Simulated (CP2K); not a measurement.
# PBE-D2/TZV2P-MOLOPT-PBE0-GTH (core potential, dipole form VELOCITY, ngrids 5) run of As2 (SMILES [As]#[As]), part 2 of 2

CP2K 2026.2. The steps go on from the part before.

### Step 3. The distorted shape, same level

molecule.xyz reads:

```xyz
2

As     0.000000     0.000000    -0.418830
As     0.000000     0.000000     2.093970
```

qs.inp reads:

```
&FORCE_EVAL
   METHOD Quickstep
   &DFT
      BASIS_SET_FILE_NAME BASIS_MOLOPT_UZH
      POTENTIAL_FILE_NAME POTENTIAL_UZH
      ! Quickstep
      &QS
         METHOD GPW
         EPS_DEFAULT 1.0E-10
      &END
      &MGRID
         CUTOFF 280
         REL_CUTOFF 40
         NGRIDS 5
      &END
      ! isolated system
      &POISSON
         PERIODIC NONE
         POISSON_SOLVER WAVELET
      &END
      ! self-consistent field
      &SCF
         SCF_GUESS ATOMIC
         EPS_SCF 1.0E-07
         MAX_SCF 30
         &OT
            MINIMIZER DIIS
            PRECONDITIONER FULL_SINGLE_INVERSE
         &END
         &OUTER_SCF
            EPS_SCF 1.0E-07
            MAX_SCF 5
         &END
      &END
      ! functional
      &XC
         &XC_FUNCTIONAL
            &GGA_X_PBE
            &END
            &GGA_C_PBE
            &END
         &END
         &VDW_POTENTIAL
            POTENTIAL_TYPE PAIR_POTENTIAL
            &PAIR_POTENTIAL
               TYPE DFTD2
               REFERENCE_FUNCTIONAL PBE
               R_CUTOFF 15
            &END
         &END
      &END
      &PRINT
         &MOMENTS
            PERIODIC F
            REFERENCE COM
            MAX_MOMENT 1
         &END
         &MO_CUBES
            NLUMO 5
            NHOMO -1
            WRITE_CUBE F
         &END
         &HIRSHFELD OFF
         &END
      &END
   &END
   &SUBSYS
      ! vacuum box
      &CELL
         ABC 9.5 9.5 9.5
         PERIODIC NONE
      &END
      &TOPOLOGY
         COORD_FILE_NAME molecule.xyz
         COORD_FILE_FORMAT XYZ
         &CENTER_COORDINATES
         &END
      &END
      &KIND As
         BASIS_SET TZV2P-MOLOPT-PBE0-GTH-q5
         POTENTIAL GTH-PBE-q5
      &END
   &END
   &PROPERTIES
      &TDDFPT
         NSTATES 5
         MAX_ITER 50
         CONVERGENCE [eV] 1.0E-04
         &DIPOLE_MOMENTS
            DIPOLE_FORM VELOCITY
         &END
      &END
   &END
&END

&GLOBAL
   PROJECT qs
   RUN_TYPE ENERGY
   PRINT_LEVEL MEDIUM
&END
```

Run with:

```bash
$ OMP_NUM_THREADS=1 cp2k.psmp qs.inp > qs.out
```

The log of the run:

```text
CP2K| version string:                                       CP2K version 2026.2
 CP2K| Input file name                                                    qs.inp

 GLOBAL| Basis set file name                                    BASIS_MOLOPT_UZH
 GLOBAL| Potential file name                                       POTENTIAL_UZH
 GLOBAL| Coordinate file name                                       molecule.xyz
 GLOBAL| Method name                                                        CP2K
 GLOBAL| Project name                                                         qs
 GLOBAL| Run type                                                         ENERGY
 GLOBAL| FFT library                                                       FFTW3
 GLOBAL| Diagonalization library                                       ScaLAPACK
 GLOBAL| Global print level                                               MEDIUM
 GLOBAL| Total number of message passing processes                             1
 GLOBAL| Number of threads for this process                                    1
 GLOBAL| CPU model name                                                  UNKNOWN

 CELL| Volume [angstrom^3]:                                           857.375000
 CELL| Vector a [angstrom]:       9.500     0.000     0.000   |a| =     9.500000
 CELL| Vector b [angstrom]:       0.000     9.500     0.000   |b| =     9.500000
 CELL| Vector c [angstrom]:       0.000     0.000     9.500   |c| =     9.500000
 CELL| Angle (b,c), alpha [degree]:                                    90.000000
 CELL| Angle (a,c), beta  [degree]:                                    90.000000
 CELL| Angle (a,b), gamma [degree]:                                    90.000000
 CELL| Numerically orthorhombic:                                             YES
 CELL| Periodicity                                                          NONE

 GENERATE|  Preliminary Number of Bonds generated:                             0
 GENERATE|  Achieved consistency in connectivity generation.

 DFT| Spin restricted Kohn-Sham (RKS) calculation                            RKS
 DFT| Multiplicity                                                             1
 DFT| Number of spin states                                                    1
 DFT| Charge                                                                   0
 DFT| Self-interaction correction (SIC)                                       NO
 DFT| Cutoffs: density                                              1.000000E-10
 DFT|          gradient                                             1.000000E-10
 DFT|          tau                                                  1.000000E-10
 DFT|          cutoff_smoothing_range                               0.000000E+00
 DFT| XC density smoothing                                                  NONE
 DFT| XC derivatives                                                          PW

 FUNCTIONAL| GGA_X_PBE:
 FUNCTIONAL| {scale=1.000, spin-unpolarized}
 FUNCTIONAL| GGA_C_PBE:
 FUNCTIONAL| {scale=1.000, spin-unpolarized}

 vdW POTENTIAL|                                                   Pair Potential
 vdW POTENTIAL|                   DFT-D2
 vdW POTENTIAL|                   Cutoff Radius [Bohr]:                    28.35
 vdW POTENTIAL|                   Scaling Factor:                         0.7500
 vdW POTENTIAL|                   Exp Prefactor for Damping:                20.0
 vdW PARAMETER|  Atom=As   C6[J*nm^6*mol^-1]= 16.3700         r(vdW)[A]=  1.7600

 QS| Method:                                                                 GPW
 QS| Density plane wave grid type                        NON-SPHERICAL FULLSPACE
 QS| Number of grid levels:                                                    5
 QS| Density cutoff [a.u.]:                                                140.0
 QS| Multi grid cutoff [a.u.]: 1) grid level                               140.0
 QS|                           2) grid level                                46.7
 QS|                           3) grid level                                15.6
 QS|                           4) grid level                                 5.2
 QS|                           5) grid level                                 1.7
 QS| Grid level progression factor:                                          3.0
 QS| Relative density cutoff [a.u.]:                                        20.0
 QS| Interaction thresholds: eps_pgf_orb:                                1.0E-05
 QS|                         eps_filter_matrix:                          0.0E+00
 QS|                         eps_core_charge:                            1.0E-12
 QS|                         eps_rho_gspace:                             1.0E-10
 QS|                         eps_rho_rspace:                             1.0E-10
 QS|                         eps_gvg_rspace:                             1.0E-05
 QS|                         eps_ppl:                                    1.0E-02
 QS|                         eps_ppnl:                                   1.0E-07

 ATOMIC KIND INFORMATION

  1. Atomic kind: As                                    Number of atoms:       2

     Orbital Basis Set                                  TZV2P-MOLOPT-PBE0-GTH-q5

       Number of orbital shell sets:                                           1
[... 102 lines left out ...]
  Step     Update method      Time    Convergence         Total energy    Change
[... 7 lines left out ...]
  *** SCF run converged in    30 steps ***
[... 8 lines left out ...]
  Core Hamiltonian energy:                                      5.73926150897753
  Hartree energy:                                              11.76336426351111
  Exchange-correlation energy:                                 -2.92345733896716
  Dispersion energy:                                           -0.00006055965664
[... 1 line left out ...]
  Total energy:                                               -12.51521469994501
[... 1 line left out ...]
  outer SCF iter =    1 RMS gradient =   0.93E-07 energy =        -12.5152146999
  outer SCF loop converged in   1 iterations or   30 steps
[... 15 lines left out ...]
  Dipoles are based on the traditional operator.
  Dipole moment [Debye]
[... 11 lines left out ...]
 OT| Eigensolver reached convergence in 121 iterations
[... 22 lines left out ...]
 TDDFPT| Davidson iteration convergence                                0.367E-05
[... 23 lines left out ...]
          Step            Time         Convergence           Conv. states
[... 2 lines left out ...]
    State    Exc. energy (eV)      Convergence (eV)
[... 8 lines left out ...]
    State    Exc. energy (eV)      Convergence (eV)
[... 8 lines left out ...]
    State    Exc. energy (eV)      Convergence (eV)
[... 8 lines left out ...]
    State    Exc. energy (eV)      Convergence (eV)
[... 8 lines left out ...]
    State    Exc. energy (eV)      Convergence (eV)
[... 6 lines left out ...]
             5             2.0          2.8925E-03                      4

    State    Exc. energy (eV)      Convergence (eV)
        1       1.7678396            -3.7763E-15
        2       2.1670381            -1.8882E-15
        3       2.1670382             5.2869E-15
        4       2.8706139            -1.9169E-12
        5       2.8706141            -4.9724E-04

             6             2.0          1.8273E-05                      4

    State    Exc. energy (eV)      Convergence (eV)
        1       1.7678396             6.4198E-15
        2       2.1670381            -2.2530E-12
        3       2.1670382            -9.2369E-13
        4       2.8706139            -2.0732E-13
        5       2.8706139            -2.1977E-07

             7             2.0          8.0763E-09                      5

 -------------------------------------------------------------------------------
 -  TDDFPT run converged in 7 iteration(s)
 -------------------------------------------------------------------------------

 R-TDDFPT states of multiplicity 1
 Transition dipoles calculated using velocity formulation

         State    Excitation        Transition dipole (a.u.)        Oscillator
         number   energy (eV)       x           y           z     strength (a.u.)
         ------------------------------------------------------------------------
 TDDFPT|      1       1.76784   1.5005E-09  2.1613E-09  8.1527E-10   7.78574E-17
 TDDFPT|      2       2.16704   1.5443E-08  4.2039E-08  1.2224E-08   1.80420E-14
 TDDFPT|      3       2.16704   1.4260E-08  2.6027E-08  7.8614E-09   7.89038E-15
 TDDFPT|      4       2.87061   6.1639E-09 -1.5457E-08 -7.7863E-09   2.13316E-15
 TDDFPT|      5       2.87061   5.7234E-08  3.3090E-07 -5.3942E-08   7.31039E-13

 TDDFPT : CheckSum E =   0.19789508E+00

 TDDFPT : CheckSum F =   0.73130701E-12

 -------------------------------------------------------------------------------
 -                            Excitation analysis                              -
 -------------------------------------------------------------------------------
        State             Occupied              Virtual             Excitation
        number             orbital              orbital             amplitude
 -------------------------------------------------------------------------------
             1   1.76784 eV
                                 5                    6               0.707073
                                 4                    7              -0.707073
             2   2.16704 eV
                                 4                    6              -0.616347
                                 5                    7               0.616347
                                 4                    7              -0.345627
                                 5                    6              -0.345627
             3   2.16704 eV
                                 4                    7               0.616347
                                 5                    6               0.616347
                                 4                    6              -0.345627
                                 5                    7               0.345627
             4   2.87061 eV
                                 3                    6              -0.996722
             5   2.87061 eV
                                 3                    7               0.996722
 -------------------------------------------------------------------------------

 -------------------------------------------------------------------------------
 -                            Natural Orbital analysis                         -
 -------------------------------------------------------------------------------
   STATE NR.      1             1.76784 eV
     Particle-Hole state: 1   Spin:1     Eigenvalue: 0.50000   Sum Eigv: 0.50000
     Particle-Hole state: 2   Spin:1     Eigenvalue: 0.50000   Sum Eigv: 1.00000
   STATE NR.      2             2.16704 eV
     Particle-Hole state: 1   Spin:1     Eigenvalue: 0.49959   Sum Eigv: 0.49959
     Particle-Hole state: 2   Spin:1     Eigenvalue: 0.49959   Sum Eigv: 0.99919
   STATE NR.      3             2.16704 eV
     Particle-Hole state: 1   Spin:1     Eigenvalue: 0.49959   Sum Eigv: 0.49959
     Particle-Hole state: 2   Spin:1     Eigenvalue: 0.49959   Sum Eigv: 0.99919
   STATE NR.      4             2.87061 eV
     Particle-Hole state: 1   Spin:1     Eigenvalue: 0.99601   Sum Eigv: 0.99601
   STATE NR.      5             2.87061 eV
     Particle-Hole state: 1   Spin:1     Eigenvalue: 0.99601   Sum Eigv: 0.99601
 -------------------------------------------------------------------------------

 ENERGY| Total FORCE_EVAL ( QS ) energy [hartree]            -12.515214699945011

 MEMORY| Estimated peak process memory [MiB]                                 555

 -------------------------------------------------------------------------------
 ----                             MULTIGRID INFO                            ----
 -------------------------------------------------------------------------------
 count for grid        1:              0          cutoff [a.u.]          140.00
 count for grid        2:           4986          cutoff [a.u.]           46.67
 count for grid        3:           1224          cutoff [a.u.]           15.56
 count for grid        4:            498          cutoff [a.u.]            5.19
 count for grid        5:              0          cutoff [a.u.]            1.73
 total gridlevel count  :           6708

 -------------------------------------------------------------------------------
 -                                                                             -
 -                                T I M I N G                                  -
 -                                                                             -
 -------------------------------------------------------------------------------
 SUBROUTINE                       CALLS  ASD         SELF TIME        TOTAL TIME
                                MAXIMUM       AVERAGE  MAXIMUM  AVERAGE  MAXIMUM
 CP2K                                 1  1.0    0.075    0.075   32.978   32.978
 qs_energies                          1  2.0    0.000    0.000   32.709   32.709
 fft_wrap_pw1pw2                   1382 10.9    0.019    0.019   17.713   17.713
 scf_env_do_scf                       1  3.0    0.000    0.000   17.446   17.446
 fft_wrap_pw1pw2_140                854 12.1    0.135    0.135   17.100   17.100
 scf_env_do_scf_inner_loop           30  4.0    0.002    0.002   16.648   16.648
 qs_ks_update_qs_env                 31  5.0    0.000    0.000   15.620   15.620
 rebuild_ks_matrix                   30  6.0    0.000    0.000   15.618   15.618
 qs_ks_build_kohn_sham_matrix        30  7.0    0.003    0.003   15.618   15.618
 qs_energies_properties               1  3.0    0.000    0.000   14.728   14.728
 tddfpt                               1  4.0    0.000    0.000   14.728   14.728
 tddfpt_energies                      1  5.0    0.000    0.000   14.724   14.724
 tddfpt_davidson_solver               1  6.0    0.001    0.001   14.332   14.332
 tddfpt_compute_Aop_evects            7  7.0    0.000    0.000   14.305   14.305
 fhxc_kernel                          7  8.0    0.001    0.001   14.294   14.294
 -------------------------------------------------------------------------------

 -------------------------------------------------------------------------------
```

Wall time 33 s (1 thread of Arm Neoverse V2, shared host); peak memory 0.54 GiB.

The roots found:

```csv
excited state,energy (eV),strength
1,1.768,0.0000
2,2.167,0.0000
3,2.167,0.0000
4,2.871,0.0000
5,2.871,0.0000
```

### Step 4. Summary of results

The summary covers parts 1 to 2.

Level: PBE-D2/TZV2P-MOLOPT-PBE0-GTH (core potential, dipole form VELOCITY, ngrids 5).

```
                                                           quantity         value
                                          first shape: total energy  -12.55871 Eh
                                         first shape: dipole moment        0.00 D
                                           first shape: HOMO energy      -6.44 eV
                                           first shape: LUMO energy      -3.29 eV
                                         first shape: HOMO–LUMO gap       3.15 eV
                                     first shape: dispersion energy  -0.04 kJ/mol
                              first shape: lowest excitation energy       3.15 eV
                                      distorted shape: total energy  -12.51521 Eh
                                     distorted shape: dipole moment        0.00 D
                                       distorted shape: HOMO energy      -5.86 eV
                                       distorted shape: LUMO energy      -4.09 eV
                                     distorted shape: HOMO–LUMO gap       1.77 eV
                                 distorted shape: dispersion energy  -0.16 kJ/mol
                          distorted shape: lowest excitation energy       1.77 eV
energy change with the As1–As2 bond stretched from 2.094 to 2.513 Å      1.184 eV
```

What this shows: With the As1–As2 bond stretched from 2.094 to 2.513 Å the energy rises by 1.18 eV (27 kcal/mol). The first shape isn't relaxed at this level, so the change isn't measured from a minimum.
